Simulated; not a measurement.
# F started on an O site and a Si vacancy in alpha-quartz SiO2, 71 atoms, charge +1

How does the host give way around this defect, what does it cost to form, and which levels does it put into the gap? The levels of theory are PBEsol and HSE06.

Program: an electronic-structure code, PAW, plane waves. These are calculated values, not measurements.

## Step 1: Starting point

71 atoms (23 Si, 47 O, 1 F); a = 9.902 Å, b = 9.902 Å, c = 10.886 Å, α = 90.00°, β = 90.00°, γ = 120.00°. All atoms were shaken off their sites by about 0.02 Å along each axis. Defect site 1: (0.427, 0.294, 0.440). Defect site 2: (0.500, 0.235, 0.333).

Steps to follow: (2) PBEsol relaxation at the single k point (¼, ¼, ¼), on 1 × NVIDIA GB300 Max-Q with 8 threads of Arm Neoverse-V2; (3) HSE06 single point at the single k point (¼, ¼, ¼), on 1 × NVIDIA GB300 Max-Q with 8 threads of Arm Neoverse-V2.

## Step 2: PBEsol relaxation in the fixed cell

in.yaml

```yaml
crystal:
  lattice:
    - [9.901639, 0.000000, 0.000000]
    - [-4.950819, 8.575071, 0.000000]
    - [0.000000, 0.000000, 10.885880]
  atoms:
    - { symbol: Si, position: [0.234450, 0.001060, 0.168161] }
    - { symbol: Si, position: [0.235137, 0.001477, 0.666378] }
    - { symbol: Si, position: [0.232000, 0.500228, 0.168832] }
    - { symbol: Si, position: [0.233851, 0.499248, 0.669798] }
    - { symbol: Si, position: [0.737622, 0.001464, 0.163625] }
    - { symbol: Si, position: [0.730036, 0.995317, 0.665621] }
    - { symbol: Si, position: [0.738397, 0.502640, 0.161744] }
    - { symbol: Si, position: [0.739681, 0.501386, 0.670032] }
    - { symbol: Si, position: [0.999946, 0.233117, 0.334205] }
    - { symbol: Si, position: [0.002667, 0.237159, 0.830608] }
    - { symbol: Si, position: [0.997300, 0.734407, 0.332665] }
    - { symbol: Si, position: [0.998645, 0.733002, 0.831065] }
    - { symbol: Si, position: [0.501420, 0.234064, 0.829801] }
    - { symbol: Si, position: [0.500956, 0.736720, 0.333663] }
    - { symbol: Si, position: [0.500022, 0.734139, 0.833776] }
    - { symbol: Si, position: [0.263273, 0.265533, 0.001715] }
    - { symbol: Si, position: [0.264997, 0.263612, 0.496458] }
    - { symbol: Si, position: [0.264415, 0.766459, 0.998828] }
    - { symbol: Si, position: [0.266190, 0.767956, 0.501304] }
    - { symbol: Si, position: [0.763006, 0.262821, 0.996638] }
    - { symbol: Si, position: [0.761391, 0.267679, 0.499202] }
    - { symbol: Si, position: [0.761345, 0.766054, 0.002964] }
    - { symbol: Si, position: [0.766051, 0.765817, 0.502935] }
    - { symbol: O, position: [0.203802, 0.133342, 0.105088] }
    - { symbol: O, position: [0.206571, 0.131024, 0.609044] }
    - { symbol: O, position: [0.202127, 0.632213, 0.104561] }
    - { symbol: O, position: [0.209467, 0.631729, 0.605592] }
    - { symbol: O, position: [0.707397, 0.136587, 0.111292] }
    - { symbol: O, position: [0.708776, 0.134798, 0.607459] }
    - { symbol: O, position: [0.703769, 0.632165, 0.106745] }
    - { symbol: O, position: [0.705003, 0.633300, 0.606993] }
    - { symbol: O, position: [0.366775, 0.071210, 0.275854] }
    - { symbol: O, position: [0.369237, 0.076312, 0.771402] }
    - { symbol: O, position: [0.366981, 0.574935, 0.271506] }
    - { symbol: O, position: [0.367652, 0.573209, 0.772492] }
    - { symbol: O, position: [0.871324, 0.075314, 0.273984] }
    - { symbol: O, position: [0.865802, 0.067888, 0.772559] }
    - { symbol: O, position: [0.864254, 0.572702, 0.275906] }
    - { symbol: O, position: [0.864776, 0.573545, 0.775866] }
    - { symbol: O, position: [0.423611, 0.290014, 0.942702] }
    - { symbol: O, position: [0.425716, 0.793774, 0.440515] }
    - { symbol: O, position: [0.430487, 0.790838, 0.939693] }
    - { symbol: O, position: [0.920026, 0.288852, 0.442124] }
    - { symbol: O, position: [0.923293, 0.294234, 0.940740] }
    - { symbol: O, position: [0.928044, 0.794716, 0.441611] }
    - { symbol: O, position: [0.925375, 0.793195, 0.942166] }
    - { symbol: O, position: [0.137279, 0.207315, 0.390742] }
    - { symbol: O, position: [0.135196, 0.207849, 0.893350] }
    - { symbol: O, position: [0.134447, 0.707996, 0.395359] }
    - { symbol: O, position: [0.133863, 0.705898, 0.890923] }
    - { symbol: O, position: [0.635043, 0.209478, 0.389335] }
    - { symbol: O, position: [0.635957, 0.207498, 0.892107] }
    - { symbol: O, position: [0.631503, 0.702369, 0.393843] }
    - { symbol: O, position: [0.633853, 0.704323, 0.891423] }
    - { symbol: O, position: [0.075689, 0.364579, 0.226831] }
    - { symbol: O, position: [0.071081, 0.366649, 0.728984] }
    - { symbol: O, position: [0.074646, 0.866739, 0.224713] }
    - { symbol: O, position: [0.075397, 0.866679, 0.727820] }
    - { symbol: O, position: [0.569355, 0.364898, 0.222416] }
    - { symbol: O, position: [0.567757, 0.362289, 0.727960] }
    - { symbol: O, position: [0.574880, 0.870188, 0.227806] }
    - { symbol: O, position: [0.570237, 0.862624, 0.725950] }
    - { symbol: O, position: [0.291896, 0.424410, 0.059384] }
    - { symbol: O, position: [0.291904, 0.422606, 0.558954] }
    - { symbol: O, position: [0.294886, 0.924473, 0.061082] }
    - { symbol: O, position: [0.292826, 0.929609, 0.558465] }
    - { symbol: O, position: [0.786826, 0.423438, 0.059281] }
    - { symbol: O, position: [0.793116, 0.423797, 0.559766] }
    - { symbol: O, position: [0.795675, 0.928499, 0.060141] }
    - { symbol: O, position: [0.792773, 0.927946, 0.559232] }
    - { symbol: F, position: [0.430044, 0.291082, 0.441019] }
  symmetry: { detect: false }
kpoints:
  mp_grid: { grid: [1, 1, 1], shift: [0.25, 0.25, 0.25] }
hamiltonian:
  xc: pbesol
total_charge: 1
scf:
  occupations: { method: fermi_dirac, width: 0.01 }
relax:
  f_tol: 0.03
  max_steps: 80
  escape_saddle: false
  adjacent_minimum: "off"
output:
  forces: true
  eigenvalues: true
  populations: true
  charged_corrections: { epsilon: 4.5 }
```

Launch:

```
$ dft run in.yaml --threads 8 --pin off --max-ram 76000MiB --runs-dir r --events-out ev --progress --plain --backend cuda --devices 0,
```

After this run come: Single point with HSE06.

Q: Predict the outcome of this session. Wanted: for each run, formation energy; host gap; top filled to lowest empty.

As calculated:

| level | time | formation energy (eV) | host gap (eV) | top filled to lowest empty (eV) |
| --- | --- | --- | --- | --- |
| PBEsol, relaxation | 76 s (GPU) | 10.12 | 5.75 | 3.39 |
| HSE06 | 22 s (GPU) | 9.76 | 7.72 | 5.95 |

| quantity | value |
| --- | --- |
| relaxation | 57 recorded steps, 5.32 eV gained |
| largest shift | 2.66 Å (O59) |

The relaxation lowers the energy by 5.32 eV; the largest shift is 2.66 Å (O59). The formation energy at E_F = VBM goes from 10.12 eV (PBEsol) to 9.76 eV (HSE06), as the host gap goes from 5.75 to 7.72 eV. The reservoirs are the elements' reference phases; where the defect changes the composition, the value depends on that choice. HSE06 puts 1 localised level over 0.1 eV inside the gap, at 2.13 (filled) eV, the tightest of them shared by about 3 atoms. The host's edges were read at Γ, so band-like levels at this k point need not coincide with them. Finite-cell errors of some tenths of an eV remain in such numbers. The dielectric constant of 4.5 in the correction is an assumed value.
